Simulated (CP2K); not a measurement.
**C2H5NOSi (SMILES C1=NCO[SiH2]1): GFN1-xTB**

Aim: the energy change on altering one bond length of C2H5NOSi at GFN1-xTB, from 2 runs. 

Program for the calculation: CP2K 2026.2.

3 further runs of the same task are left out: 1 that didn't finish, 2 set aside as unsound or not needed.

### 1 The system as given

C2H5NOSi has 10 atoms, charge 0, and is taken as a singlet. SMILES: `C1=NCO[SiH2]1`. Geometry: relaxed at GFN2-xTB. This is one conformer, not always the lowest.

Bond lengths: C1–N2 1.265 Å, N2–C3 1.418 Å, C3–O4 1.410 Å, C1–Si5 1.903 Å, O4–Si5 1.636 Å, C1–H6 1.079 Å, C3–H7 1.097 Å, C3–H8 1.097 Å, Si5–H9 1.457 Å, Si5–H10 1.457 Å. Some angles: C1–N2–C3 113.7°, N2–C1–Si5 110.8°, N2–C3–O4 113.0°, C3–O4–Si5 113.9°, C1–Si5–O4 88.7°, N2–C1–H6 117.6°, Si5–C1–H6 131.6°, N2–C3–H7 108.7°, N2–C3–H8 108.8°, O4–C3–H7 109.1°.

### 2 Energy and gradient at GFN1-xTB

File molecule.xyz:

```xyz
10

C     -0.866930     0.457660     0.791900
N     -0.727770    -0.797210     0.866770
C      0.247280    -1.316320    -0.022960
O      0.862790    -0.318980    -0.806880
Si     0.307840     1.191960    -0.512050
H     -1.593990     0.919150     1.442150
H     -0.233230    -2.046420    -0.685210
H      1.015600    -1.838070     0.560080
H      1.364570     2.023350     0.049250
H     -0.376170     1.724880    -1.683050
```

File calc.inp:

```
&GLOBAL
 PROJECT calc
 RUN_TYPE ENERGY_FORCE
 PRINT_LEVEL MEDIUM
&END GLOBAL

&FORCE_EVAL
 METHOD Quickstep
 &DFT
  &QS
   METHOD XTB
   EPS_DEFAULT 1.0E-10
   &XTB
    GFN_TYPE 1
    CHECK_ATOMIC_CHARGES F
   &END XTB
  &END QS
  &POISSON
   PERIODIC NONE
   POISSON_SOLVER ANALYTIC
  &END POISSON
  &SCF
   SCF_GUESS ATOMIC
   EPS_SCF 1.0E-06
   MAX_SCF 40
   &OT
    MINIMIZER CG
    PRECONDITIONER FULL_ALL
   &END OT
   &OUTER_SCF
    EPS_SCF 1.0E-06
    MAX_SCF 5
   &END OUTER_SCF
  &END SCF
  &PRINT
   &MOMENTS
    PERIODIC F
    REFERENCE COM
    MAX_MOMENT 1
   &END MOMENTS
   &MO_CUBES
    NLUMO 5
    NHOMO -1
    WRITE_CUBE F
   &END MO_CUBES
   &HIRSHFELD OFF
   &END HIRSHFELD
  &END PRINT
 &END DFT
 &SUBSYS
  &CELL
   ABC 11 12.1 11.1
   PERIODIC NONE
  &END CELL
  &TOPOLOGY
   COORD_FILE_NAME molecule.xyz
   COORD_FILE_FORMAT XYZ
   &CENTER_COORDINATES
   &END CENTER_COORDINATES
  &END TOPOLOGY
 &END SUBSYS
 &PRINT
  &FORCES ON
  &END FORCES
 &END PRINT
&END FORCE_EVAL
```

Launch:

```bash
$ OMP_NUM_THREADS=1 cp2k.psmp -i calc.inp -o calc.out
```

What it wrote:

```text
CP2K| version string:                                       CP2K version 2026.2
[...]
 GLOBAL| Method name                                                        CP2K
[...]
 GLOBAL| Run type                                                   ENERGY_FORCE
[...]
                             - Atoms:                                         10
[...]
                             - Spherical basis functions:                     35
[...]
 Number of electrons:                                                         28
[...]
     1 OT CG       0.15E+00    0.0     0.11239588       -16.5245432077 -1.65E+01
[...]
    14 OT CG       0.69E-01    0.0     0.00000064       -16.7064423833 -2.80E-11
  *** SCF run converged in    14 steps ***
[...]
 TB_DIPOLE| Moment [Debye]         -0.29167929       0.52790165       0.19499314
 TB_DIPOLE| Derivative [a.u.]       0.00000000       0.00000000       0.00000000
[...]
 ENERGY| Total FORCE_EVAL ( QS ) energy [hartree]            -16.706442383358482
 FORCES| Atomic forces [hartree/bohr]
 FORCES|   Atom     x               y               z               |f|
 FORCES|      1  5.16713364E-05  3.04844109E-02 -5.19607277E-03   3.09241192E-02
 FORCES|      2 -6.23978786E-03 -1.60108070E-02  8.98671466E-03   1.93918007E-02
 FORCES|      3  1.17074965E-02 -2.80048901E-02 -7.00657255E-03   3.11517480E-02
 FORCES|      4 -7.47450433E-04  1.24073723E-02 -1.47105383E-03   1.25166117E-02
 FORCES|      5  9.96084440E-04  3.15937293E-03 -1.45500891E-03   3.61813107E-03
 FORCES|      6 -5.91014154E-03  3.70069868E-06  5.91948891E-03   8.36481533E-03
 FORCES|      7 -1.17077745E-03 -1.40800792E-03 -7.10355454E-05   1.83255346E-03
 FORCES|      8  2.73272951E-04 -1.11967669E-03  1.43331714E-03   1.83922593E-03
 FORCES|      9 -3.43903411E-03 -4.23534356E-04 -4.48003300E-03   5.66365895E-03
 FORCES|     10  4.47866620E-03  9.12059305E-04  3.34025591E-03   5.66106108E-03
 FORCES| Sum    -1.09287579E-16 -6.11273185E-16 -1.30971622E-16
 FORCES| Total atomic force                                       6.34627645E-16
[...]
```

Wall time 1.4 s (1 thread of Intel Xeon Platinum 8259CL at 2.50GHz (Skylake/Cascade Lake), shared host); peak memory 0.2 GiB.

### 3 The distorted shape

File molecule.xyz:

```xyz
10

C     -0.939617     0.503797     0.856908
N     -0.800457    -0.751073     0.931778
C      0.174593    -1.270183     0.042048
O      0.790103    -0.272843    -0.741872
Si     0.235153     1.238097    -0.447042
H     -1.593990     0.919150     1.442150
H     -0.305917    -2.000283    -0.620202
H      0.942913    -1.791933     0.625088
H      1.291883     2.069487     0.114258
H     -0.448857     1.771017    -1.618042
```

File job.inp:

```
&GLOBAL
  PROJECT job
  RUN_TYPE ENERGY_FORCE
  PRINT_LEVEL MEDIUM
&END GLOBAL

&FORCE_EVAL
  METHOD Quickstep
  &DFT
    &QS
      METHOD XTB
      EPS_DEFAULT 1.0E-10
      &XTB
        GFN_TYPE 1
        CHECK_ATOMIC_CHARGES F
      &END XTB
    &END QS
    &POISSON
      PERIODIC NONE
      POISSON_SOLVER ANALYTIC
    &END POISSON
    &SCF
      SCF_GUESS ATOMIC
      EPS_SCF 1.0E-06
      MAX_SCF 40
      &OT
        MINIMIZER CG
        PRECONDITIONER FULL_ALL
      &END OT
      &OUTER_SCF
        EPS_SCF 1.0E-06
        MAX_SCF 5
      &END OUTER_SCF
    &END SCF
    &PRINT
      &MOMENTS
        PERIODIC F
        REFERENCE COM
        MAX_MOMENT 1
      &END MOMENTS
      &MO_CUBES
        NLUMO 5
        NHOMO -1
        WRITE_CUBE F
      &END MO_CUBES
      &HIRSHFELD OFF
      &END HIRSHFELD
    &END PRINT
  &END DFT
  &SUBSYS
    &CELL
      ABC 10.9 12.1 11.1
      PERIODIC NONE
    &END CELL
    &TOPOLOGY
      COORD_FILE_NAME molecule.xyz
      COORD_FILE_FORMAT XYZ
      &CENTER_COORDINATES
      &END CENTER_COORDINATES
    &END TOPOLOGY
  &END SUBSYS
  &PRINT
    &FORCES ON
    &END FORCES
  &END PRINT
&END FORCE_EVAL
```

Launch:

```bash
$ OMP_NUM_THREADS=1 cp2k.psmp -i job.inp -o job.out
```

What it wrote:

```text
CP2K| version string:                                       CP2K version 2026.2
[...]
 GLOBAL| Method name                                                        CP2K
[...]
 GLOBAL| Run type                                                   ENERGY_FORCE
[...]
                             - Atoms:                                         10
[...]
                             - Spherical basis functions:                     35
[...]
 Number of electrons:                                                         28
[...]
     1 OT CG       0.15E+00    0.0     0.11235917       -16.5137850555 -1.65E+01
[...]
    14 OT CG       0.68E-01    0.0     0.00000064       -16.6955784271 -2.96E-11
  *** SCF run converged in    14 steps ***
[...]
 TB_DIPOLE| Moment [Debye]         -0.33951988       0.54565672       0.23995285
 TB_DIPOLE| Derivative [a.u.]       0.00000000       0.00000000       0.00000000
[...]
 ENERGY| Total FORCE_EVAL ( QS ) energy [hartree]            -16.695578427102490
 FORCES| Atomic forces [hartree/bohr]
 FORCES|   Atom     x               y               z               |f|
 FORCES|      1  6.49637866E-02 -9.57623586E-03 -6.34458369E-02   9.13092114E-02
 FORCES|      2 -3.61777036E-03 -1.92256443E-02  6.90630589E-03   2.07463424E-02
 FORCES|      3  1.22535461E-02 -2.89428037E-02 -7.39225829E-03   3.22874707E-02
 FORCES|      4 -6.12601860E-04  1.19950670E-02 -1.53607908E-03   1.21085281E-02
 FORCES|      5  1.66223250E-03  2.53624434E-03 -2.01604499E-03   3.64142687E-03
 FORCES|      6 -7.51185715E-02  4.51456672E-02  6.76091350E-02   1.10688419E-01
 FORCES|      7 -1.11354938E-03 -1.46031606E-03 -1.19153552E-04   1.84030236E-03
 FORCES|      8  3.30603017E-04 -1.17264826E-03  1.38413767E-03   1.84397380E-03
 FORCES|      9 -3.32402288E-03 -3.16156376E-04 -4.59652000E-03   5.68129203E-03
 FORCES|     10  4.57634770E-03  1.01682612E-03  3.20631421E-03   5.67955495E-03
 FORCES| Sum    -1.35308431E-16 -1.15142271E-16  5.20417043E-18
 FORCES| Total atomic force                                       1.77744754E-16
[...]
```

Wall time 1.5 s (1 thread of Intel Xeon Platinum 8259CL at 2.50GHz (Skylake/Cascade Lake), shared host); peak memory 0.2 GiB.

### 4 What came out

At GFN1-xTB:

| quantity | value |
| --- | --- |
| first shape: total energy | -16.70644 Eh |
| first shape: dipole moment (from atomic charges alone) | 0.63 D |
| first shape: HOMO energy | -11.05 eV |
| first shape: dispersion energy | -8.80 kJ/mol |
| first shape: largest force on an atom | 1.602 eV/Å |
| distorted shape: total energy | -16.69558 Eh |
| distorted shape: dipole moment (from atomic charges alone) | 0.69 D |
| distorted shape: HOMO energy | -11.03 eV |
| distorted shape: dispersion energy | -8.82 kJ/mol |
| distorted shape: largest force on an atom | 5.692 eV/Å |
| energy change with the C1–H6 bond shortened from 1.079 to 0.971 Å | 0.296 eV |

What this shows: With the C1–H6 bond shortened from 1.079 to 0.971 Å the energy rises by 0.30 eV (28.5 kJ/mol). The first shape isn't relaxed at this level, so the change isn't measured from a minimum. The largest force (first shape) is 1.60 eV/Å: the shape isn't a stationary point for this species at this level. The dipole (first shape) comes from point charges on the atoms alone, without atomic dipoles, so it is partial. The dipole (distorted shape) comes from point charges on the atoms alone, without atomic dipoles, so it is partial.
